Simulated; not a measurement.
# Zr2O: further runs on a relaxed guess, part 4 of 4

This session takes a relaxed cell of Zr2O and sets out to see whether it has a gap, which orbitals make up the states near it and how charge is shared, tighten the relaxation, test it by its phonons and get its elastic tensor.

DFT PBE, scalar-relativistic, plane waves, PAW. The steps go on from the part before.

### Step 7. Strained cells: the elastic tensor

Contents of input.yaml:

```yaml
crystal:
  lattice:
    - [3.1850681977, 0.0, 0.0]
    - [0.0, 3.1850681977, 0.0]
    - [0.0, 0.0, 4.707327286]
  atoms:
    - { symbol: Zr, position: [0.0, 0.0, 0.5] }
    - { symbol: Zr, position: [0.5, 0.5, 0.0] }
    - { symbol: O, position: [0.0, 0.0, 0.0] }
basis:
  ecutwfc: 420
kpoints:
  mp_grid: { grid: [14, 14, 10] }
hamiltonian:
  xc: pbe
scf:
  occupations: { method: fermi_dirac, width: 0.15 }
output:
  forces: true
  stress: true
  eigenvalues: true
elastic:
  mode: relaxed_ion
  amplitude: 0.005
  stencil: two_point
```

Command:

```bash
> dft run input.yaml --threads 1 --pin off --max-ram 2560MiB --backend cpu --events-out ev --progress --plain --runs-dir out
```

Log:

```text
Warning: RAYON_NUM_THREADS=1 ignored (pool sized by the plan → 1); use --threads N
band count auto-derived: 21 (N_el = 30.0; filled up to band 15; 19 by the electrons, moments and atoms)
Engine: dft, x86_64-unknown-linux-gnu
Pseudopotentials: kind: paw
Pseudopotential: Zr, paw, valence charge 12, recommended cutoff 420 eV (normal), Zr.paw
Pseudopotential: O, paw, valence charge 6, recommended cutoff 420 eV (normal), O.paw
Functional definition: PBE
  parameter kappa = 0.804
  parameter beta = 0.06672455060314922
  exchange = pbe_x(kappa = kappa, mu = beta*pi^2/3)
  correlation = pbe_c(beta = beta)
Crystal: 3 atoms, lattice volume = 47.754 Å³
Basis set: ecut = 420 eV, 935 PW (Γ), exchange–correlation on 48×48×64 points (8 copies of the dense FFT grid, shifted against one another)
Bands: 21, of which v1, the nominal top of the filled ones, is band 15 counted from 1 (14 counted from 0)
Symmetry: 16 space group operations
Space group: P4/mmm (ITA 123), of the structure as read, at distance tolerance 3.6e-5 Å
k-points: 216 of 1960
Non-local potential: Zr, projectors of the file, l = 0: 3, l = 1: 2, l = 2: 2, l = 3: 2
Non-local potential: O, projectors of the file, l = 0: 2, l = 1: 2, l = 2: 1
PAW form: soft (Blöchl's): semilocal exchange-correlation on the pseudo side does not see the compensation charge
PAW one-centre angular grid: Zr, 590 points (default); XC on 64 Gauss nodes
PAW one-centre angular grid: O, 110 points (default); XC on 64 Gauss nodes
Initial density: superposition of atomic densities (neutral atoms: chi_scale 0, normalization atom), corrected by the library's trained network
Initial wavefunctions: pseudopotential atomic-orbital guess
Functional: x = pbe(κ = 0.804, μ = 0.2195149727645171), c = pbe(β = 0.06672455060314922)
SCF iter   1: F=—  HF=-8938.009145 eV  |F-HF|=—  |Δ(HF+E_count)|=         —  Δρ=8.37e-3  dr2=4.14e-2  ethr=1.77e-3  ⟨swp⟩=5.0  Hψ=17595  notcnv=0
preconditioner: auto → Kerker (q_TF=auto, 2.525 Å⁻¹)  [metal: Δε(μ)=0.032 eV  Ē_g=6.747 eV  σ=0.150 eV  W_gap=0.05  n_scr=14 (ndim 8)  ℏωp=18.6 eV  f_vac=0.000  D(μ)=1.57/eV (n_scr^D=14)]
SCF iter   2: F=—  HF=-8938.002051 eV  |F-HF|=—  |Δ(HF+E_count)|=   7.09e-3  Δρ=4.21e-3  dr2=6.68e-3  ethr=1.38e-4  ⟨swp⟩=1.0  Hψ=6265  notcnv=0
SCF iter   3: F=—  HF=-8938.001128 eV  |F-HF|=—  |Δ(HF+E_count)|=   9.23e-4  Δρ=1.58e-3  dr2=1.04e-3  ethr=2.23e-5  ⟨swp⟩=2.1  Hψ=7494  notcnv=0
SCF iter   4: F=—  HF=-8938.001016 eV  |F-HF|=—  |Δ(HF+E_count)|=   1.11e-4  Δρ=6.79e-4  dr2=1.78e-4  ethr=3.46e-6  ⟨swp⟩=2.1  Hψ=5449  notcnv=0
SCF iter   5: F=—  HF=-8938.000989 eV  |F-HF|=—  |Δ(HF+E_count)|=   2.67e-5  Δρ=1.79e-4  dr2=1.08e-5  ethr=5.92e-7  ⟨swp⟩=2.0  Hψ=5353  notcnv=0
SCF iter   6: F=—  HF=-8938.000784 eV  |F-HF|=—  |Δ(HF+E_count)|=   2.05e-4  Δρ=2.69e-5  dr2=2.87e-7  ethr=3.60e-8  ⟨swp⟩=2.0  Hψ=6825  notcnv=0
SCF iter   7: F=—  HF=-8938.000785 eV  |F-HF|=—  |Δ(HF+E_count)|=   2.26e-7  Δρ=5.76e-6  dr2=2.30e-8  ethr=9.57e-10  ⟨swp⟩=2.3  Hψ=6276  notcnv=0
SCF iter   8: F=—  HF=-8938.000785 eV  |F-HF|=—  |Δ(HF+E_count)|=   3.29e-9  Δρ=1.64e-6  dr2=1.54e-9  ethr=7.66e-11  ⟨swp⟩=2.0  Hψ=4964  notcnv=0
SCF iter   9: F=—  HF=-8938.000785 eV  |F-HF|=—  |Δ(HF+E_count)|=  1.31e-10  Δρ=2.91e-7  dr2=6.12e-11  ethr=5.13e-12  ⟨swp⟩=2.2  Hψ=5850  notcnv=0
SCF iter  10: F=—  HF=-8938.000785 eV  |F-HF|=—  |Δ(HF+E_count)|=  1.82e-12  Δρ=5.60e-8  dr2=8.80e-13  ethr=2.04e-13 (applied; sched 1.00e-12)  ⟨swp⟩=2.1  Hψ=6676  notcnv=0
[... 2 lines left out ...]
SCF 1 converged in 12 iterations: F = -8938.000785 eV  dr2 = 2.50e-14
Crystal: 3 atoms, lattice volume = 47.515 Å³
Symmetry: 8 space group operations
k-points: 384 of 1960
Initial density: handed on by an earlier stage of this run
Initial wavefunctions: those handed on with the density
[... 2 lines left out ...]
preconditioner: auto → Kerker (q_TF=auto, 2.527 Å⁻¹)  [metal: Δε(μ)=0.010 eV  Ē_g=6.755 eV  σ=0.150 eV  W_gap=0.02  n_scr=14 (ndim 8)  ℏωp=18.7 eV  f_vac=0.000  D(μ)=1.56/eV (n_scr^D=14)]
[... 9 lines left out ...]
SCF 2 converged in 10 iterations: F = -8937.999710 eV  dr2 = 9.87e-15
Crystal: 3 atoms, lattice volume = 47.993 Å³
Basis set: ecut = 420 eV, 943 PW (Γ), exchange–correlation on 48×48×64 points (8 copies of the dense FFT grid, shifted against one another)
[... 2 lines left out ...]
preconditioner: auto → Kerker (q_TF=auto, 2.523 Å⁻¹)  [metal: Δε(μ)=0.018 eV  Ē_g=6.692 eV  σ=0.150 eV  W_gap=0.03  n_scr=14 (ndim 8)  ℏωp=18.6 eV  f_vac=0.000  D(μ)=1.59/eV (n_scr^D=14)]
[... 7 lines left out ...]
SCF 3 converged in 8 iterations: F = -8937.999765 eV  dr2 = 4.20e-14
[... 2 lines left out ...]
preconditioner: auto → Kerker (q_TF=auto, 2.527 Å⁻¹)  [metal: Δε(μ)=0.034 eV  Ē_g=6.750 eV  σ=0.150 eV  W_gap=0.06  n_scr=14 (ndim 8)  ℏωp=18.7 eV  f_vac=0.000  D(μ)=1.57/eV (n_scr^D=14)]
[... 9 lines left out ...]
SCF 4 converged in 10 iterations: F = -8937.999971 eV  dr2 = 5.10e-15
[... 2 lines left out ...]
preconditioner: auto → Kerker (q_TF=auto, 2.523 Å⁻¹)  [metal: Δε(μ)=0.020 eV  Ē_g=6.698 eV  σ=0.150 eV  W_gap=0.03  n_scr=14 (ndim 8)  ℏωp=18.6 eV  f_vac=0.000  D(μ)=1.57/eV (n_scr^D=14)]
[... 7 lines left out ...]
SCF 5 converged in 8 iterations: F = -8937.999970 eV  dr2 = 8.28e-15
Basis set: ecut = 420 eV, 939 PW (Γ), exchange–correlation on 48×48×64 points (8 copies of the dense FFT grid, shifted against one another)
Symmetry: 4 space group operations
k-points: 576 of 1960
[... 2 lines left out ...]
preconditioner: auto → Kerker (q_TF=auto, 2.525 Å⁻¹)  [metal: Δε(μ)=0.027 eV  Ē_g=6.723 eV  σ=0.150 eV  W_gap=0.04  n_scr=14 (ndim 8)  ℏωp=18.6 eV  f_vac=0.000  D(μ)=1.57/eV (n_scr^D=14)]
[... 8 lines left out ...]
SCF 6 converged in 9 iterations: F = -8938.000513 eV  dr2 = 2.99e-14
[... 10 lines left out ...]
SCF 7 converged in 9 iterations: F = -8938.000513 eV  dr2 = 6.67e-14
k-points: 342 of 1960
[... 2 lines left out ...]
eigensolver tolerance schedule calibrated: the retry pair's looser diagonalisation under-reported the residual by θ = 0.53 (0.12/decade); ethr = c·dr2/N_el runs at the constant in force after the calibration composes with the one it found (an armed cap, an earlier calibration), c = 7.3e-2
preconditioner: auto → Kerker (q_TF=auto, 2.525 Å⁻¹)  [metal: Δε(μ)=0.008 eV  Ē_g=6.725 eV  σ=0.150 eV  W_gap=0.01  n_scr=14 (ndim 8)  ℏωp=18.6 eV  f_vac=0.000  D(μ)=1.57/eV (n_scr^D=14)]
[... 7 lines left out ...]
SCF iter   9: F=-8938.000469 eV  HF=-8938.000469 eV  |F-HF|=1.82e-12  |Δ(HF+E_count)|=  1.82e-12  Δρ=4.98e-9  dr2=1.21e-14  ethr=1.00e-12  ⟨swp⟩=4.0  Hψ=23917  notcnv=0
SCF 8 converged in 9 iterations: F = -8938.000469 eV  dr2 = 1.21e-14
iter 1 solved again at ethr=3.47e-10 eV; its pass at ethr=3.10e-3 eV (dr2=1.04e-7 eV) is discarded
SCF iter   1: F=—  HF=-8938.000671 eV  |F-HF|=—  |Δ(HF+E_count)|=         —  Δρ=4.75e-5  dr2=1.04e-7  ethr=3.47e-10  ⟨swp⟩=2.9  Hψ=39704  notcnv=0
preconditioner: auto → Kerker (q_TF=auto, 2.525 Å⁻¹)  [metal: Δε(μ)=0.009 eV  Ē_g=6.725 eV  σ=0.150 eV  W_gap=0.01  n_scr=14 (ndim 8)  ℏωp=18.6 eV  f_vac=0.000  D(μ)=1.57/eV (n_scr^D=14)]
SCF iter   2: F=—  HF=-8938.000468 eV  |F-HF|=—  |Δ(HF+E_count)|=   2.03e-4  Δρ=2.45e-5  dr2=5.02e-8  ethr=3.46e-10  ⟨swp⟩=3.0  Hψ=12785  notcnv=0
SCF iter   3: F=—  HF=-8938.000468 eV  |F-HF|=—  |Δ(HF+E_count)|=   5.54e-7  Δρ=1.25e-5  dr2=1.15e-8  ethr=1.67e-10  ⟨swp⟩=2.0  Hψ=7782  notcnv=0
SCF iter   4: F=—  HF=-8938.000469 eV  |F-HF|=—  |Δ(HF+E_count)|=   1.91e-7  Δρ=1.36e-6  dr2=1.00e-9  ethr=3.83e-11  ⟨swp⟩=2.0  Hψ=11048  notcnv=0
SCF iter   5: F=—  HF=-8938.000469 eV  |F-HF|=—  |Δ(HF+E_count)|=  1.31e-10  Δρ=8.60e-7  dr2=1.54e-10  ethr=3.34e-12  ⟨swp⟩=1.5  Hψ=7854  notcnv=0
SCF iter   6: F=—  HF=-8938.000469 eV  |F-HF|=—  |Δ(HF+E_count)|=  4.44e-10  Δρ=2.25e-7  dr2=1.39e-11  ethr=5.12e-13 (applied; sched 1.00e-12)  ⟨swp⟩=2.5  Hψ=10358  notcnv=0
SCF iter   7: F=—  HF=-8938.000469 eV  |F-HF|=—  |Δ(HF+E_count)|=  1.46e-11  Δρ=8.39e-8  dr2=1.93e-12  ethr=4.64e-14 (applied; sched 1.00e-12)  ⟨swp⟩=2.2  Hψ=9219  notcnv=0
SCF iter   8: F=-8938.000469 eV  HF=-8938.000469 eV  |F-HF|=1.82e-12  |Δ(HF+E_count)|=  1.82e-12  Δρ=1.55e-8  dr2=5.67e-14  ethr=1.00e-12  ⟨swp⟩=3.0  Hψ=26734  notcnv=0
SCF 9 converged in 8 iterations: F = -8938.000469 eV  dr2 = 5.67e-14
SCF converged after 12 iterations
Free energy (F): -8938.000785 eV
Harris-Foulkes:  -8938.000785 eV  (|F-HF|=1.82e-12)
Internal energy: -8937.879866 eV  (E = F + TS)
E sigma→0 (E₀):  -8937.940325 eV
Entropy (-TS):   -0.120918 eV (-40.306 meV/atom)
Fermi energy:    15.635811 eV
--- Per-component energies (eV) ---
  E_band       = -142.409168
  E_kinetic    = 845.348218
  E_local      = -1496.071127  (includes V_loc(G=0)·N_el)
  E_nonlocal   = 207.346301
  E_hartree    = 487.832556
  E_xc         = -398.894238
  E_vxc        = -478.567799  (∫ρ·V_xc dr)
  E_paw        = -6065.956169  (= ΣΔE_a)
  E_vpaw       = -196.132379  (= ΣTr[D̂ρ^β])
  E_aug_tail   = 0.002506  (compensation charges beyond the density's cutoff)
  E_ewald      = -2517.487913
  E_smearing   = -0.120918  (= −TS)
  E_closure    = 0.000000  (closes the sum)
  Σ components = -8938.000785   (vs F -8938.000785, Δ=0.00e0)
--- Forces (eV/Å), atoms counted from 1 ---
  atom   1  Zr    -0.00000000     0.00000000     0.00000000
  atom   2  Zr     0.00000000    -0.00000000     0.00000000
  atom   3  O      0.00000000     0.00000000     0.00000000
  max |Σ_I F_I| component: 6.21e-30 eV/Å
--- Stress (GPa, compression-positive) ---
        0.005700       0.000000       0.000000
        0.000000       0.005700       0.000000
        0.000000       0.000000      -0.004012
  P = ⅓ Tr σ = 0.0025 GPa (0.025 kbar)
--- Band table (eV; the first three rows and the last of 216) ---
  k-point 0: bands = ["-33.6570", "-33.1385", "-11.9095", "-11.6290", "-11.6290", "-11.0262", "-10.8352", "-10.8352", "-5.4163", "9.7020", "10.2296", "10.2296", "11.0312", "12.7889", "15.7803", "16.1477", "16.1477", "17.5550", "18.0879", "18.1354", "19.9509"]
  k-point 1: bands = ["-33.6558", "-33.1398", "-11.8945", "-11.6265", "-11.6265", "-11.0574", "-10.8379", "-10.8379", "-5.3776", "9.5234", "10.2159", "10.2159", "11.1642", "12.8311", "15.6845", "16.2353", "16.2353", "17.4897", "18.0690", "18.1553", "19.9458"]
  k-point 2: bands = ["-33.6526", "-33.1431", "-11.8494", "-11.6200", "-11.6200", "-11.1438", "-10.8452", "-10.8452", "-5.2763", "9.1251", "10.1814", "10.1814", "11.4799", "12.9532", "15.4282", "16.4866", "16.4866", "17.1215", "18.0682", "18.2103", "20.1171"]
  k-point 215: bands = ["-33.5233", "-33.0524", "-12.1520", "-12.1520", "-11.4337", "-11.3956", "-11.3378", "-11.3378", "-4.9705", "8.7656", "9.4811", "9.4811", "13.8361", "14.5408", "14.5408", "16.3454", "16.3454", "17.4816", "19.2789", "20.5453", "21.3200"]
--- Elastic constants: 4 strain directions × 2 members + reference (group order 16) ---
  dense FFT box of the reference and of every strained cell: 24×24×32
  strains applied: 11, 33, 23, 12; error gains: componentwise 1.00 (the most a stress slope's error grows in a printed constant), spectral 1.41 (1 for all six strains in a standard setting)
  C = ∂σ_k/∂η_j (tension-positive GPa; Voigt order 11 22 33 23 13 12):
       279.561    120.826     95.701      0.000      0.000     -0.000
       120.826    279.561     95.701      0.000      0.000     -0.000
        95.677     95.677    217.133      0.000      0.000     -0.000
         0.000      0.000      0.000     73.443      0.000      0.000
         0.000      0.000      0.000      0.000     73.443      0.000
        -0.000     -0.000      0.000      0.000      0.000     83.553
  reference stress σ⁰ (GPa):     -0.006     -0.006      0.004     -0.000     -0.000     -0.000
  C* (energy form; C + prestress term) asymmetry max|C*_kj − C*_jk| = 1.358e-2 GPa — a small one proves nothing (zero by symmetry where the batch's group is 432, −43m or m−3m); a large one is finite-difference/SCF noise where every solve meets its electron count
  moduli (Voigt/Reuss/Hill, GPa): K = 155.63/151.86/153.74   G = 77.02/76.44/76.73   E = 197.37   ν = 0.286
  mechanically stable: yes (min eigenvalue of sym C = 73.44 GPa)
  strain η (Voigt 11):  stress-route row diagonal C_11 = 279.56 GPa, energy-path curvature d²(F+E_count+ΔE)/dδ²/Ω₀ = 279.52 GPa
         δ    σ_11 (GPa)             F (eV)   n_scf  n_hpsi   n_pw
    -5.000e-3      -1.4274       -8937.9997096      10  158854    960   relax 0 steps, max|allowed force component| 1.31e-31 eV/Å
     5.000e-3       1.3683       -8937.9997650       8  145555    976   relax 0 steps, max|allowed force component| 0.00e0 eV/Å
  strain η (Voigt 33):  stress-route row diagonal C_33 = 217.13 GPa, energy-path curvature d²(F+E_count+ΔE)/dδ²/Ω₀ = 217.03 GPa
         δ    σ_33 (GPa)             F (eV)   n_scf  n_hpsi   n_pw
    -5.000e-3      -1.1063       -8937.9999707      10   88341    949   relax 0 steps, max|allowed force component| 2.10e-30 eV/Å
     5.000e-3       1.0650       -8937.9999697       8   76026    976   relax 0 steps, max|allowed force component| 1.05e-29 eV/Å
  strain η (Voigt 23):  stress-route row diagonal C_44 = 73.44 GPa, energy-path curvature d²(F+E_count+ΔE)/dδ²/Ω₀ = 73.46 GPa
         δ    σ_23 (GPa)             F (eV)   n_scf  n_hpsi   n_pw
    -5.000e-3      -0.3672       -8938.0005127       9  229527    964   relax 0 steps, max|allowed force component| 0.00e0 eV/Å
     5.000e-3       0.3672       -8938.0005127       9  222339    964   relax 0 steps, max|allowed force component| 0.00e0 eV/Å
  strain η (Voigt 12):  stress-route row diagonal C_66 = 83.55 GPa, energy-path curvature d²(F+E_count+ΔE)/dδ²/Ω₀ = 83.57 GPa
         δ    σ_12 (GPa)             F (eV)   n_scf  n_hpsi   n_pw
    -5.000e-3      -0.4178       -8938.0004686       9  140585    968   relax 0 steps, max|allowed force component| 1.84e-29 eV/Å
     5.000e-3       0.4178       -8938.0004686       8  130376    968   relax 0 steps, max|allowed force component| 1.68e-29 eV/Å
```

It took 2 min on 1 thread of Intel Xeon Platinum 8488C (Sapphire Rapids), shared host; peak memory 0.82 GiB.

Derived from the tensor and the density, 6.901 g/cm³, with v_l = √((B+4G/3)/ρ), v_t = √(G/ρ), v_m = [(2/v_t³+1/v_l³)/3]^(−1/3) and Θ = (ħ/k_B)·v_m·(6π²n/V)^(1/3):

| quantity | value |
| --- | --- |
| bulk modulus B | 153.7 GPa |
| shear modulus G | 76.7 GPa |
| B/G | 2.00 |
| universal anisotropy index | 0.06 |
| sound speeds v_l, v_t | 6092, 3335 m/s |
| Debye temperature Θ | 440 K |

Young's modulus by Cartesian direction:

| direction | E (GPa) |
| --- | --- |
| (1, 0, 0) | 211 |
| (0, 1, 0) | 211 |
| (0, 0, 1) | 171 |
| (1, 1, 0) | 219 |
| (1, 0, 1) | 187 |
| (0, 1, 1) | 187 |
| (1, 1, 1) | 197 |

### Step 8. Outcome

This closing draws on all 4 parts.

| quantity | value |
| --- | --- |
| gap | none (metal) |
| states at the Fermi level | 1.25 per eV per cell |
| Bader charges | Zr +0.47 to +1.04, O -1.51 e |
| highest frequency on the q mesh | 490 cm⁻¹ |
| zero-point energy | 44.7 meV/atom |
| S and C_V at 300 K | 3.20 and 2.63 k_B/atom |
| C11, C12, C44 (relaxed-ion) | 280, 121, 73 GPa |
| C33, C13, C66 (relaxed-ion) | 217, 96, 84 GPa |
| B, G, E (Hill) (relaxed-ion) | 154, 77, 197 GPa |
| Poisson ratio (relaxed-ion) | 0.29 |
| Debye temperature | 440 K |

What this shows: It comes out metallic. Of the projected weight within 0.25 eV of the Fermi level, the largest part is Zr 4d (83 %). Bader charges reach 1.5 e, so charge transfer in this metal is strong. On the 2×2×2 q mesh all modes are real. The q mesh is coarse, so values between its points are rough. At 300 K the heat capacity has reached 88 % of the Dulong–Petit value. It is stable against strain: the least eigenvalue of C is 73 GPa. B/G = 2.00 lies over 1.75, which by Pugh's rule of thumb suggests ductile behaviour; Young's modulus ranges from about 171 to 219 GPa with direction. In a metal such response values depend on mesh and smearing, which were not converged here.
